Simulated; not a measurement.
# SrIn2: the cost of one run

Computed with an electronic-structure code (DFT PBE, scalar-relativistic, plane waves, PAW, unless a step's input says otherwise).

### Step 1. The structure to begin with

It takes space group P6_3/mmc (No. 194, hexagonal). The conventional cell has a = 5.044 Å, b = 5.044 Å, c = 8.115 Å, α = 90.00°, β = 90.00°, γ = 120.00°. Sr (site symmetry -6m2) has 12 In at 3.35 to 3.78 Å as nearest neighbours. In (site symmetry 3m) is surrounded by 4 In at 3.01 to 3.30 Å and 3 Sr at 3.35 Å.

Coordinates:

```xyz
6
Lattice="5.0444 0.0000 0.0000 -2.5222 4.3686 0.0000 0.0000 0.0000 8.1153" Properties=species:S:1:pos:R:3 pbc="T T T"
Sr    0.0000    0.0000    6.0865
Sr    0.0000    0.0000    2.0288
In    0.0000    2.9124    7.7379
In    2.5222    1.4562    3.6802
In    0.0000    2.9124    4.4351
In    2.5222    1.4562    0.3775
```

The structure comes from the Materials Project (structure only).

### Step 2. A distortion that keeps the symmetry

The change: strain xx, yy, zz, yz, xz, xy = +6.9, +6.9, +0.9, +0.0, +0.0, +0.0 %; atoms moved by 0.15 Å root mean square, at most 0.18 Å.

input.yaml

```yaml
crystal:
  lattice:
    - [5.3919115958, 0.0, 0.0]
    - [-2.6959557978, 4.6695324169, 0.0]
    - [0.0, 0.0, 8.1873744875]
  atoms:
    - { symbol: Sr, position: [0.0, 0.0, 0.75] }
    - { symbol: Sr, position: [0.0, 0.0, 0.25] }
    - { symbol: In, position: [0.33333333, 0.66666667, 0.9761260511] }
    - { symbol: In, position: [0.66666667, 0.33333333, 0.4761260511] }
    - { symbol: In, position: [0.33333333, 0.66666667, 0.5238739489] }
    - { symbol: In, position: [0.66666667, 0.33333333, 0.0238739489] }
basis:
  ecutwfc: 420
kpoints:
  mp_grid: { grid: [9, 9, 6] }
hamiltonian:
  xc: pbe
scf:
  occupations: { method: gaussian, width: 0.1 }
output:
  forces: true
  stress: true
  eigenvalues: true
```

Q: Estimate wall time and peak memory on 1 thread of an Arm CPU, shared host.

About 20 s, with a peak of 0.6 GiB.
